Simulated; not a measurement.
# Cs3WC2: what a guessed cell relaxes into, part 2 of 3

Where does this trial cell of Cs3WC2 go when cell and atoms are let free?

DFT PBE, scalar-relativistic, plane waves, PAW.

**3. A loose first relaxation**

The input, input.yaml:

```yaml
crystal:
  lattice:
    - [5.11999689, 0.0, 0.0]
    - [0.0, 5.11999689, 0.0]
    - [0.0, 0.0, 7.69157915]
  atoms:
    - { symbol: Cs, position: [0.0, 0.0, 0.73907183] }
    - { symbol: Cs, position: [0.0, 0.0, 0.26092817] }
    - { symbol: Cs, position: [0.5, 0.5, 0.5] }
    - { symbol: W, position: [0.5, 0.5, 0.0] }
    - { symbol: C, position: [0.0, 0.5, 0.5] }
    - { symbol: C, position: [0.5, 0.0, 0.5] }
basis:
  ecutwfc: 420
kpoints:
  mp_grid: { grid: [4, 4, 2] }
hamiltonian:
  xc: pbe
scf:
  occupations: { method: gaussian, width: 0.1 }
  lower_state_search: "off"
output:
  forces: true
  stress: true
  eigenvalues: true
relax:
  adjacent_minimum: "off"
  f_tol: 0.04
  max_steps: 70
  cell: { stress_tol: 0.4 }
```

Started as:

```sh
> dft run input.yaml --threads 1 --pin off --max-ram 2560MiB --backend cpu --events-out ev --progress --plain --runs-dir out
```

What it wrote:

```text
Warning: RAYON_NUM_THREADS=1 ignored (pool sized by the plan → 1); use --threads N
Engine: dft, x86_64-unknown-linux-gnu
Pseudopotentials: kind: paw
Pseudopotential: Cs, paw, valence charge 9, recommended cutoff 420 eV (normal), Cs.paw
Pseudopotential: W, paw, valence charge 14, recommended cutoff 420 eV (normal), W.paw
Pseudopotential: C, paw, valence charge 4, recommended cutoff 420 eV (normal), C.paw
Functional definition: PBE
  parameter kappa = 0.804
  parameter beta = 0.06672455060314922
  exchange = pbe_x(kappa = kappa, mu = beta*pi^2/3)
  correlation = pbe_c(beta = beta)
Crystal: 6 atoms, lattice volume = 201.630 Å³
Basis set: ecut = 420 eV, 3929 PW (Γ), exchange–correlation on 72×72×108 points (8 copies of the dense FFT grid, shifted against one another)
Bands: 31, of which v1, the nominal top of the filled ones, is band 25 counted from 1 (24 counted from 0)
Symmetry: 16 space group operations
Space group: P4/mmm (ITA 123), of the structure as read, at distance tolerance 5.9e-5 Å
k-points: 12 of 32
Non-local potential: Cs, projectors of the file, l = 0: 3, l = 1: 2, l = 2: 2, l = 3: 2
Non-local potential: W, projectors of the file, l = 0: 3, l = 1: 2, l = 2: 2, l = 3: 1
Non-local potential: C, projectors of the file, l = 0: 2, l = 1: 2, l = 2: 1
PAW form: soft (Blöchl's): semilocal exchange-correlation on the pseudo side does not see the compensation charge
PAW one-centre angular grid: Cs, 194 points (default); XC on 64 Gauss nodes
PAW one-centre angular grid: W, 590 points (default); XC on 64 Gauss nodes
PAW one-centre angular grid: C, 110 points (default); XC on 64 Gauss nodes
Initial density: superposition of atomic densities (neutral atoms: chi_scale 0, normalization atom), corrected by the library's trained network
Initial wavefunctions: pseudopotential atomic-orbital guess
Functional: x = pbe(κ = 0.804, μ = 0.2195149727645171), c = pbe(β = 0.06672455060314922)
SCF iter   1: F=—  HF=-27879.344437 eV  |F-HF|=—  |Δ(HF+E_count)|=         —  Δρ=1.26e-2  dr2=7.18e-1  ethr=1.77e-3  ⟨swp⟩=7.4  Hψ=1748  notcnv=0
preconditioner: auto → Kerker (q_TF=auto, 2.155 Å⁻¹)  [metal: Δε(μ)=0.007 eV  Ē_g=6.256 eV  σ=0.100 eV  W_gap=0.04  n_scr=36 (ndim 8)  ℏωp=15.5 eV  f_vac=0.000  D(μ)=27.44/eV (n_scr^D=404)]
SCF iter   2: F=—  HF=-27879.302087 eV  |F-HF|=—  |Δ(HF+E_count)|=   4.24e-2  Δρ=4.49e-3  dr2=6.09e-2  ethr=1.47e-3  ⟨swp⟩=1.3  Hψ=473  notcnv=0
SCF iter   3: F=—  HF=-27879.294790 eV  |F-HF|=—  |Δ(HF+E_count)|=   7.30e-3  Δρ=2.86e-3  dr2=2.86e-2  ethr=1.24e-4  ⟨swp⟩=2.2  Hψ=530  notcnv=0
SCF iter   4: F=—  HF=-27879.298679 eV  |F-HF|=—  |Δ(HF+E_count)|=   3.89e-3  Δρ=6.03e-3  dr2=6.20e-2  ethr=5.85e-5  ⟨swp⟩=1.2  Hψ=376  notcnv=0
SCF iter   5: F=—  HF=-27879.292763 eV  |F-HF|=—  |Δ(HF+E_count)|=   5.92e-3  Δρ=6.92e-4  dr2=2.73e-3  ethr=5.85e-5  ⟨swp⟩=1.0  Hψ=372  notcnv=0
SCF iter   6: F=—  HF=-27879.292713 eV  |F-HF|=—  |Δ(HF+E_count)|=   5.01e-5  Δρ=1.15e-3  dr2=9.53e-3  ethr=5.56e-6  ⟨swp⟩=2.4  Hψ=566  notcnv=0
SCF iter   7: F=—  HF=-27879.292558 eV  |F-HF|=—  |Δ(HF+E_count)|=   1.55e-4  Δρ=5.22e-4  dr2=1.86e-3  ethr=5.56e-6  ⟨swp⟩=1.0  Hψ=372  notcnv=0
SCF iter   8: F=—  HF=-27879.292514 eV  |F-HF|=—  |Δ(HF+E_count)|=   4.35e-5  Δρ=1.69e-4  dr2=2.18e-4  ethr=3.79e-6  ⟨swp⟩=1.0  Hψ=372  notcnv=0
SCF iter   9: F=—  HF=-27879.292516 eV  |F-HF|=—  |Δ(HF+E_count)|=   1.77e-6  Δρ=2.61e-5  dr2=4.20e-6  ethr=4.45e-7  ⟨swp⟩=1.1  Hψ=373  notcnv=0
SCF iter  10: F=—  HF=-27879.292637 eV  |F-HF|=—  |Δ(HF+E_count)|=   1.21e-4  Δρ=4.12e-6  dr2=7.17e-8  ethr=2.04e-10  ⟨swp⟩=3.7  Hψ=1616  notcnv=0
SCF iter  11: F=-27879.292637 eV  HF=-27879.292637 eV  |F-HF|=3.64e-8  |Δ(HF+E_count)|=   1.36e-8  Δρ=2.66e-6  dr2=4.38e-8  ethr=1.46e-10  ⟨swp⟩=2.0  Hψ=1292  notcnv=0
SCF 1 converged in 11 iterations: F = -27879.292637 eV  dr2 = 4.38e-8
relax step   1: F+E_penalty+E_count = -27879.29263659 eV  Δ(F+E_penalty+E_count) = +0.000e0 eV  max|allowed force component| = 7.678e-1 eV/Å  Δτ_max = 0.0000 Å  P = +0.654 GPa  Ω = 201.630 Å³  (11 SCF iters, dr2 threshold 1.00e-7 eV, accepted)
Crystal: 6 atoms, lattice volume = 204.275 Å³
Basis set: ecut = 420 eV, 4017 PW (Γ), exchange–correlation on 72×72×108 points (8 copies of the dense FFT grid, shifted against one another)
Initial density: handed on by an earlier stage of this run
Initial wavefunctions: those handed on with the density
SCF iter   1: F=—  HF=-27880.505990 eV  |F-HF|=—  |Δ(HF+E_count)|=         —  Δρ=7.34e-2  dr2=5.31e1  ethr=3.10e-3  ⟨swp⟩=7.7  Hψ=1355  notcnv=0
preconditioner: auto → Kerker (q_TF=auto, 2.151 Å⁻¹)  [metal: Δε(μ)=0.010 eV  Ē_g=6.161 eV  σ=0.100 eV  W_gap=0.05  n_scr=36 (ndim 8)  ℏωp=15.4 eV  f_vac=0.000  D(μ)=15.96/eV (n_scr^D=188)]
SCF iter   2: F=—  HF=-27879.443699 eV  |F-HF|=—  |Δ(HF+E_count)|=    1.06e0  Δρ=1.19e-2  dr2=5.07e-1  ethr=3.10e-3  ⟨swp⟩=2.0  Hψ=518  notcnv=0  defer=5
SCF iter   3: F=—  HF=-27879.437740 eV  |F-HF|=—  |Δ(HF+E_count)|=   5.96e-3  Δρ=7.04e-3  dr2=8.50e-2  ethr=1.04e-3  ⟨swp⟩=1.1  Hψ=369  notcnv=0  defer=4
SCF iter   4: F=—  HF=-27879.450839 eV  |F-HF|=—  |Δ(HF+E_count)|=   1.31e-2  Δρ=8.64e-3  dr2=1.54e-1  ethr=1.74e-4  ⟨swp⟩=1.8  Hψ=475  notcnv=0  defer=4
SCF iter   5: F=—  HF=-27879.439326 eV  |F-HF|=—  |Δ(HF+E_count)|=   1.15e-2  Δρ=1.86e-3  dr2=1.05e-2  ethr=1.74e-4  ⟨swp⟩=1.0  Hψ=368  notcnv=0  defer=4
SCF iter   6: F=—  HF=-27879.439804 eV  |F-HF|=—  |Δ(HF+E_count)|=   4.79e-4  Δρ=8.29e-4  dr2=4.02e-3  ethr=2.14e-5  ⟨swp⟩=1.2  Hψ=371  notcnv=0  defer=4
SCF iter   7: F=—  HF=-27879.439908 eV  |F-HF|=—  |Δ(HF+E_count)|=   1.04e-4  Δρ=2.14e-4  dr2=1.55e-4  ethr=8.19e-6  ⟨swp⟩=1.3  Hψ=372  notcnv=0  defer=4
SCF iter   8: F=—  HF=-27879.440064 eV  |F-HF|=—  |Δ(HF+E_count)|=   1.56e-4  Δρ=9.88e-5  dr2=5.42e-5  ethr=3.15e-7  ⟨swp⟩=2.0  Hψ=584  notcnv=0  defer=3
SCF iter   9: F=—  HF=-27879.440065 eV  |F-HF|=—  |Δ(HF+E_count)|=   6.26e-7  Δρ=4.96e-5  dr2=1.06e-5  ethr=1.11e-7  ⟨swp⟩=1.1  Hψ=369  notcnv=0  defer=3
SCF iter  10: F=-27879.440064 eV  HF=-27879.440064 eV  |F-HF|=1.25e-7  |Δ(HF+E_count)|=   1.03e-6  Δρ=1.52e-5  dr2=4.04e-7  ethr=1.22e-9  ⟨swp⟩=4.7  Hψ=1595  notcnv=0
SCF 2 converged in 10 iterations: F = -27879.440064 eV  dr2 = 4.04e-7
relax step   2: F+E_penalty+E_count = -27879.44006396 eV  Δ(F+E_penalty+E_count) = -1.474e-1 eV  max|allowed force component| = 8.105e-3 eV/Å  Δτ_max = 0.1902 Å  P = -0.075 GPa  Ω = 204.275 Å³  energy of the carried Pulay correction = -8.205e-4 eV  (10 SCF iters, dr2 threshold 6.00e-7 eV, accepted)
Crystal: 6 atoms, lattice volume = 203.781 Å³
Basis set: ecut = 420 eV, 3995 PW (Γ), exchange–correlation on 72×72×108 points (8 copies of the dense FFT grid, shifted against one another)
iter 1 solved again at ethr=2.04e-4 eV; its pass at ethr=3.10e-3 eV (dr2=1.00e-1 eV) is discarded
SCF iter   1: F=—  HF=-27879.451997 eV  |F-HF|=—  |Δ(HF+E_count)|=         —  Δρ=3.63e-3  dr2=9.19e-2  ethr=2.04e-4  ⟨swp⟩=1.0  Hψ=1821  notcnv=0
preconditioner: auto → Kerker (q_TF=auto, 2.151 Å⁻¹)  [metal: Δε(μ)=0.006 eV  Ē_g=6.131 eV  σ=0.100 eV  W_gap=0.03  n_scr=36 (ndim 8)  ℏωp=15.4 eV  f_vac=0.000  D(μ)=31.02/eV (n_scr^D=496)]
SCF iter   2: F=—  HF=-27879.450513 eV  |F-HF|=—  |Δ(HF+E_count)|=   1.48e-3  Δρ=1.15e-3  dr2=6.23e-3  ethr=1.88e-4  ⟨swp⟩=1.0  Hψ=372  notcnv=0
SCF iter   3: F=—  HF=-27879.450387 eV  |F-HF|=—  |Δ(HF+E_count)|=   1.27e-4  Δρ=7.33e-4  dr2=1.48e-3  ethr=1.27e-5  ⟨swp⟩=1.9  Hψ=387  notcnv=0
SCF iter   4: F=—  HF=-27879.450405 eV  |F-HF|=—  |Δ(HF+E_count)|=   1.87e-5  Δρ=7.77e-4  dr2=1.29e-3  ethr=3.01e-6  ⟨swp⟩=1.8  Hψ=388  notcnv=0
SCF iter   5: F=—  HF=-27879.450321 eV  |F-HF|=—  |Δ(HF+E_count)|=   8.45e-5  Δρ=1.78e-4  dr2=1.14e-4  ethr=2.63e-6  ⟨swp⟩=1.0  Hψ=372  notcnv=0
SCF iter   6: F=—  HF=-27879.450440 eV  |F-HF|=—  |Δ(HF+E_count)|=   1.19e-4  Δρ=8.47e-5  dr2=2.20e-5  ethr=2.33e-7  ⟨swp⟩=2.0  Hψ=484  notcnv=0
SCF iter   7: F=—  HF=-27879.450439 eV  |F-HF|=—  |Δ(HF+E_count)|=   1.01e-6  Δρ=3.61e-5  dr2=5.07e-6  ethr=4.49e-8  ⟨swp⟩=1.1  Hψ=390  notcnv=0
SCF iter   8: F=-27879.450439 eV  HF=-27879.450439 eV  |F-HF|=1.25e-7  |Δ(HF+E_count)|=   5.48e-8  Δρ=9.59e-6  dr2=2.94e-7  ethr=1.22e-9  ⟨swp⟩=3.0  Hψ=1379  notcnv=0
SCF 3 converged in 8 iterations: F = -27879.450439 eV  dr2 = 2.94e-7
relax step   3: F+E_penalty+E_count = -27879.45043876 eV  Δ(F+E_penalty+E_count) = -1.037e-2 eV  max|allowed force component| = 1.562e-2 eV/Å  Δτ_max = 0.0000 Å  P = +0.002 GPa  Ω = 203.781 Å³  energy of the carried Pulay correction = -6.682e-4 eV  (8 SCF iters, dr2 threshold 6.00e-7 eV, accepted)
Crystal: 6 atoms, lattice volume = 202.984 Å³
Basis set: ecut = 420 eV, 3951 PW (Γ), exchange–correlation on 72×72×108 points (8 copies of the dense FFT grid, shifted against one another)
iter 1 solved again at ethr=9.49e-4 eV; its pass at ethr=3.10e-3 eV (dr2=4.65e-1 eV) is discarded
SCF iter   1: F=—  HF=-27879.496131 eV  |F-HF|=—  |Δ(HF+E_count)|=         —  Δρ=9.04e-3  dr2=4.79e-1  ethr=9.49e-4  ⟨swp⟩=1.2  Hψ=2089  notcnv=0
preconditioner: auto → Kerker (q_TF=auto, 2.153 Å⁻¹)  [metal: Δε(μ)=0.003 eV  Ē_g=6.220 eV  σ=0.100 eV  W_gap=0.02  n_scr=36 (ndim 8)  ℏωp=15.4 eV  f_vac=0.000  D(μ)=31.14/eV (n_scr^D=508)]
SCF iter   2: F=—  HF=-27879.481598 eV  |F-HF|=—  |Δ(HF+E_count)|=   1.45e-2  Δρ=3.65e-3  dr2=2.24e-2  ethr=9.49e-4  ⟨swp⟩=1.0  Hψ=372  notcnv=0
SCF iter   3: F=—  HF=-27879.481335 eV  |F-HF|=—  |Δ(HF+E_count)|=   2.63e-4  Δρ=3.91e-3  dr2=2.15e-2  ethr=4.57e-5  ⟨swp⟩=1.5  Hψ=378  notcnv=0
SCF iter   4: F=—  HF=-27879.480432 eV  |F-HF|=—  |Δ(HF+E_count)|=   9.03e-4  Δρ=2.04e-3  dr2=1.04e-2  ethr=4.38e-5  ⟨swp⟩=1.1  Hψ=373  notcnv=0
SCF iter   5: F=—  HF=-27879.480061 eV  |F-HF|=—  |Δ(HF+E_count)|=   3.70e-4  Δρ=1.05e-3  dr2=3.83e-3  ethr=2.13e-5  ⟨swp⟩=1.0  Hψ=372  notcnv=0
SCF iter   6: F=—  HF=-27879.479983 eV  |F-HF|=—  |Δ(HF+E_count)|=   7.86e-5  Δρ=4.89e-4  dr2=1.09e-3  ethr=7.81e-6  ⟨swp⟩=1.0  Hψ=372  notcnv=0
SCF iter   7: F=—  HF=-27879.479954 eV  |F-HF|=—  |Δ(HF+E_count)|=   2.92e-5  Δρ=1.35e-4  dr2=9.12e-5  ethr=2.23e-6  ⟨swp⟩=1.0  Hψ=372  notcnv=0
SCF iter   8: F=—  HF=-27879.480069 eV  |F-HF|=—  |Δ(HF+E_count)|=   1.15e-4  Δρ=3.10e-5  dr2=3.95e-6  ethr=1.86e-7  ⟨swp⟩=1.8  Hψ=387  notcnv=0
SCF iter   9: F=—  HF=-27879.480069 eV  |F-HF|=—  |Δ(HF+E_count)|=   5.12e-7  Δρ=1.60e-5  dr2=1.56e-6  ethr=8.06e-9  ⟨swp⟩=2.4  Hψ=549  notcnv=0
SCF iter  10: F=-27879.480069 eV  HF=-27879.480069 eV  |F-HF|=3.55e-7  |Δ(HF+E_count)|=   5.48e-9  Δρ=7.25e-6  dr2=4.14e-7  ethr=1.22e-9  ⟨swp⟩=3.1  Hψ=1229  notcnv=0
SCF 4 converged in 10 iterations: F = -27879.480069 eV  dr2 = 4.14e-7
relax step   4: F+E_penalty+E_count = -27879.48006871 eV  Δ(F+E_penalty+E_count) = -2.963e-2 eV  max|allowed force component| = 7.028e-3 eV/Å  Δτ_max = 0.0246 Å  P = +0.207 GPa  Ω = 202.984 Å³  energy of the carried Pulay correction = -4.214e-4 eV  (10 SCF iters, dr2 threshold 6.00e-7 eV, accepted)
Crystal: 6 atoms, lattice volume = 204.412 Å³
Basis set: ecut = 420 eV, 4007 PW (Γ), exchange–correlation on 72×72×108 points (8 copies of the dense FFT grid, shifted against one another)
iter 1 solved again at ethr=7.65e-4 eV; its pass at ethr=3.10e-3 eV (dr2=3.75e-1 eV) is discarded
SCF iter   1: F=—  HF=-27879.489361 eV  |F-HF|=—  |Δ(HF+E_count)|=         —  Δρ=6.34e-3  dr2=3.76e-1  ethr=7.65e-4  ⟨swp⟩=1.0  Hψ=1811  notcnv=0
preconditioner: auto → Kerker (q_TF=auto, 2.150 Å⁻¹)  [metal: Δε(μ)=0.008 eV  Ē_g=6.290 eV  σ=0.100 eV  W_gap=0.05  n_scr=36 (ndim 8)  ℏωp=15.4 eV  f_vac=0.000  D(μ)=31.12/eV (n_scr^D=484)]
SCF iter   2: F=—  HF=-27879.484019 eV  |F-HF|=—  |Δ(HF+E_count)|=   5.34e-3  Δρ=2.54e-3  dr2=1.46e-2  ethr=7.65e-4  ⟨swp⟩=1.0  Hψ=372  notcnv=0
SCF iter   3: F=—  HF=-27879.483899 eV  |F-HF|=—  |Δ(HF+E_count)|=   1.20e-4  Δρ=2.61e-3  dr2=1.24e-2  ethr=2.98e-5  ⟨swp⟩=1.0  Hψ=372  notcnv=0
SCF iter   4: F=—  HF=-27879.483073 eV  |F-HF|=—  |Δ(HF+E_count)|=   8.26e-4  Δρ=5.88e-4  dr2=4.98e-4  ethr=2.53e-5  ⟨swp⟩=1.0  Hψ=372  notcnv=0
SCF iter   5: F=—  HF=-27879.483200 eV  |F-HF|=—  |Δ(HF+E_count)|=   1.26e-4  Δρ=1.48e-4  dr2=1.42e-4  ethr=1.02e-6  ⟨swp⟩=2.0  Hψ=554  notcnv=0
SCF iter   6: F=—  HF=-27879.483200 eV  |F-HF|=—  |Δ(HF+E_count)|=   3.60e-7  Δρ=3.51e-5  dr2=4.74e-6  ethr=2.90e-7  ⟨swp⟩=1.4  Hψ=380  notcnv=0
SCF iter   7: F=—  HF=-27879.483314 eV  |F-HF|=—  |Δ(HF+E_count)|=   1.14e-4  Δρ=1.17e-5  dr2=3.07e-7  ethr=9.67e-9  ⟨swp⟩=2.2  Hψ=585  notcnv=0
SCF iter   8: F=—  HF=-27879.483314 eV  |F-HF|=—  |Δ(HF+E_count)|=   1.58e-7  Δρ=3.11e-6  dr2=1.94e-8  ethr=6.27e-10  ⟨swp⟩=2.5  Hψ=619  notcnv=0
SCF iter   9: F=—  HF=-27879.483314 eV  |F-HF|=—  |Δ(HF+E_count)|=   9.18e-9  Δρ=1.16e-6  dr2=4.39e-9  ethr=7.84e-12  ⟨swp⟩=4.2  Hψ=1366  notcnv=0
SCF iter  10: F=-27879.483314 eV  HF=-27879.483314 eV  |F-HF|=6.80e-10  |Δ(HF+E_count)|=  9.53e-10  Δρ=4.79e-7  dr2=1.27e-9  ethr=7.84e-12  ⟨swp⟩=4.0  Hψ=1115  notcnv=0
SCF 5 converged in 10 iterations: F = -27879.483314 eV  dr2 = 1.27e-9
relax step   5: F+E_penalty+E_count = -27879.48331402 eV  Δ(F+E_penalty+E_count) = -3.245e-3 eV  max|allowed force component| = 1.212e-2 eV/Å  Δτ_max = 0.0007 Å  P = +0.166 GPa  Ω = 204.412 Å³  energy of the carried Pulay correction = -8.627e-4 eV  (10 SCF iters, accepted)
Basis set: ecut = 420 eV, 4007 PW (Γ), exchange–correlation on 72×72×120 points (8 copies of the dense FFT grid, shifted against one another)
Initial wavefunctions: pseudopotential atomic-orbital guess (no wavefunctions were taken with the density)
iter 1 solved again at ethr=1.77e-6 eV; its pass at ethr=3.10e-3 eV (dr2=8.66e-4 eV) is discarded
SCF iter   1: F=—  HF=-27879.488791 eV  |F-HF|=—  |Δ(HF+E_count)|=         —  Δρ=2.52e-4  dr2=2.48e-4  ethr=1.77e-6  ⟨swp⟩=2.7  Hψ=2555  notcnv=0
preconditioner: auto → Kerker (q_TF=auto, 2.150 Å⁻¹)  [metal: Δε(μ)=0.009 eV  Ē_g=6.310 eV  σ=0.100 eV  W_gap=0.05  n_scr=36 (ndim 8)  ℏωp=15.4 eV  f_vac=0.000  D(μ)=31.52/eV (n_scr^D=500)]
SCF iter   2: F=—  HF=-27879.488981 eV  |F-HF|=—  |Δ(HF+E_count)|=   1.90e-4  Δρ=1.13e-4  dr2=1.71e-5  ethr=5.07e-7  ⟨swp⟩=1.1  Hψ=374  notcnv=0
SCF iter   3: F=—  HF=-27879.489073 eV  |F-HF|=—  |Δ(HF+E_count)|=   9.27e-5  Δρ=8.18e-5  dr2=1.24e-5  ethr=3.48e-8  ⟨swp⟩=2.1  Hψ=421  notcnv=0
SCF iter   4: F=—  HF=-27879.489078 eV  |F-HF|=—  |Δ(HF+E_count)|=   5.09e-6  Δρ=3.16e-5  dr2=1.34e-6  ethr=2.54e-8  ⟨swp⟩=1.0  Hψ=372  notcnv=0
SCF iter   5: F=—  HF=-27879.489097 eV  |F-HF|=—  |Δ(HF+E_count)|=   1.86e-5  Δρ=1.11e-5  dr2=4.47e-7  ethr=2.73e-9  ⟨swp⟩=2.4  Hψ=593  notcnv=0
SCF iter   6: F=—  HF=-27879.489097 eV  |F-HF|=—  |Δ(HF+E_count)|=   4.88e-8  Δρ=4.85e-6  dr2=1.10e-7  ethr=9.11e-10  ⟨swp⟩=1.2  Hψ=374  notcnv=0
SCF iter   7: F=-27879.489097 eV  HF=-27879.489097 eV  |F-HF|=1.23e-9  |Δ(HF+E_count)|=   1.14e-8  Δρ=8.66e-7  dr2=2.52e-9  ethr=7.84e-12  ⟨swp⟩=3.9  Hψ=1572  notcnv=0
SCF 6 converged in 7 iterations: F = -27879.489097 eV  dr2 = 2.52e-9
relax step   6: F+E_penalty+E_count = -27879.48909693 eV  Δ(F+E_penalty+E_count) = -5.783e-3 eV  max|allowed force component| = 1.222e-2 eV/Å  Δτ_max = 0.0000 Å  P = +0.196 GPa  Ω = 204.412 Å³  stress off target by 2.78e-1 GPa  SCF on the basis re-selected at this cell (its energy is not comparable with the rows above)  (7 SCF iters)
basis re-selected at this cell: Δ(F+E_penalty+E_count) = -5.783e-3 eV, ΔP = +0.030 GPa vs the last step (what re-selecting the basis moved, of the pressure what is left beyond the Pulay correction that the steps carried, after the strain that the cell walked since its last selection, with what the two solves' SCF thresholds leave and, on support functions, any second-order correction that the steps lacked; it is no measure of the basis error at this ecutwfc). The dense FFT grid was sized anew with the basis: this SCF ran on 36×36×60 points, the steps before it on 36×36×54, so part of this shift can come from that change (see relax.cell in the input reference). This SCF's stress stands 2.78e-1 GPa from its target on what of the cell is left free (relax.cell.stress_tol is 4.00e-1 GPa) and its largest allowed force component is 1.22e-2 eV/Å (relax.f_tol is 4.00e-2 eV/Å): within both
SCF converged after 7 iterations
Free energy (F): -27879.489097 eV
Harris-Foulkes:  -27879.489097 eV  (|F-HF|=1.23e-9)
Internal energy: -27879.331539 eV  (E = F + TS)
E sigma→0 (E₀):  -27879.410318 eV
Entropy (-TS):   -0.157558 eV (-26.260 meV/atom)
Fermi energy:    5.845675 eV
--- Per-component energies (eV) ---
  E_band       = -409.496330
  E_kinetic    = 1026.717557
  E_local      = -2236.215588  (includes V_loc(G=0)·N_el)
  E_nonlocal   = 156.722538
  E_hartree    = 779.968614
  E_xc         = -872.483262
  E_vxc        = -719.689291  (∫ρ·V_xc dr)
  E_paw        = -23959.059292  (= ΣΔE_a)
  E_vpaw       = -196.969522  (= ΣTr[D̂ρ^β])
  E_aug_tail   = -0.000058  (compensation charges beyond the density's cutoff)
  E_ewald      = -2774.982048
  E_smearing   = -0.157558  (= −TS)
  E_closure    = 0.000000  (closes the sum)
  Σ components = -27879.489097   (vs F -27879.489097, Δ=0.00e0)
--- Forces (eV/Å), atoms counted from 1 ---
  atom   1  Cs     0.00000000     0.00000000    -0.01222365
  atom   2  Cs     0.00000000     0.00000000     0.01222365
  atom   3  Cs    -0.00000000    -0.00000000     0.00000000
  atom   4  W     -0.00000000    -0.00000000     0.00000000
  atom   5  C     -0.00000000     0.00000000     0.00000000
  atom   6  C      0.00000000     0.00000000     0.00000000
  max |Σ_I F_I| component: 1.99e-29 eV/Å
--- Stress (GPa, compression-positive) ---
        0.155048       0.000000       0.000000
        0.000000       0.155048       0.000000
        0.000000       0.000000       0.277937
  P = ⅓ Tr σ = 0.1960 GPa (1.960 kbar)
--- Band table (eV; the first three rows and the last of 12) ---
  k-point 0: bands = ["-68.1942", "-32.4109", "-32.4094", "-32.4094", "-15.6773", "-15.4825", "-15.4518", "-3.4961", "-3.3916", "-3.3916", "-2.6449", "-2.5574", "-2.3000", "-2.3000", "-2.2850", "-2.2850", "-1.8761", "-1.7721", "3.4697", "5.3405", "5.6224", "5.6235", "5.8183", "5.8363", "5.8363", "5.8980", "5.9910", "5.9910", "8.2325", "8.8158", "8.8158"]
  k-point 1: bands = ["-68.1942", "-32.4109", "-32.4094", "-32.4094", "-15.6456", "-15.5560", "-15.4104", "-3.3855", "-3.3855", "-3.1730", "-2.8882", "-2.6447", "-2.3824", "-2.3824", "-2.3123", "-2.2097", "-2.2097", "-1.3466", "3.5570", "5.1409", "5.7992", "5.7992", "5.8171", "5.8880", "5.8995", "6.0978", "6.0978", "6.1998", "6.8047", "8.8332", "8.8332"]
  k-point 2: bands = ["-68.1942", "-32.4109", "-32.4096", "-32.4093", "-15.6360", "-15.4779", "-15.4742", "-4.6866", "-3.3216", "-3.2210", "-2.7356", "-2.6480", "-2.3558", "-2.2700", "-2.1575", "-1.9553", "-1.8770", "-0.4363", "3.7543", "5.1794", "5.4480", "5.4565", "5.6801", "5.8424", "5.9045", "5.9341", "5.9386", "6.1901", "7.1222", "8.2616", "8.5542"]
  k-point 11: bands = ["-68.1941", "-32.4109", "-32.4098", "-32.4098", "-15.5365", "-15.4964", "-15.4811", "-5.2027", "-5.2027", "-2.6749", "-2.6212", "-2.6212", "-2.3241", "-2.3093", "-2.2919", "-2.2919", "1.3664", "1.3664", "4.4559", "4.5353", "4.7258", "5.3836", "5.3836", "5.4605", "5.7371", "5.8842", "5.8842", "6.0998", "6.2767", "6.8909", "7.4740"]
--- Relaxed structure (5 steps of the walk, 5 accepted, 1 SCFs on fresh bases) ---
  F+E_penalty+E_count = -27879.48909693 eV   max|allowed force component| = 1.222e-2 eV/Å   (the final SCF, on the basis selected at the relaxed cell)
  cell:  # Å, volume = 204.4116 Å³
    - [4.960906940561637, 1.6816097375670226e-34, 0.0]
    - [1.6816097375670226e-34, 4.960906940561637, 0.0]
    - [0.0, 0.0, 8.305836694056461]
  atoms:
    - { symbol: Cs, position: [8.786825609706686e-35, -2.5958849348631792e-36, 0.7670979649597566] }
    - { symbol: Cs, position: [8.786825609706686e-35, -1.1265161038085491e-36, 0.23290203504024326] }
    - { symbol: Cs, position: [0.5, 0.5, 0.5] }
    - { symbol: W, position: [0.5, 0.5, 0.0] }
    - { symbol: C, position: [-1.695651631037043e-34, 0.5, 0.5] }
    - { symbol: C, position: [0.5, 2.4293564673436547e-35, 0.5] }
```

Run time: 87 s. Hardware: 1 thread of Intel Xeon at 2.50GHz (Skylake/Cascade Lake), shared host; peak memory 0.49 GiB.

Step by step:

```csv
step,energy from step 1 (eV/cell),largest force component (eV/Å),pressure (GPa),volume (Å³)
1,0.0000,0.7678,0.65,201.63
2,-0.1474,0.0081,-0.08,204.27
3,-0.1578,0.0156,0.00,203.78
4,-0.1874,0.0070,0.21,202.98
5,-0.1907,0.0121,0.17,204.41
6,-0.1965,0.0122,0.20,204.41
```

Step 1 is the start. Step 6 repeats the geometry before it on a plane-wave basis chosen anew for that cell, so its energy need not be comparable with the rows above.

|  | before | after | change |
| --- | --- | --- | --- |
| a (Å) | 5.120 | 4.961 | -3.1 % |
| b (Å) | 5.120 | 4.961 | -3.1 % |
| c (Å) | 7.692 | 8.306 | +8.0 % |
| volume (Å³/atom) | 33.60 | 34.07 | +1.4 % |
| shortest distance (Å) | 2.560 | 2.480 | -3.1 % |
| space group (0.01 Å) | P4/mmm | P4/mmm | same |

The run keeps the 16 symmetry operations of the start, so it could not have lowered the symmetry.

[end of part 2 of 3]
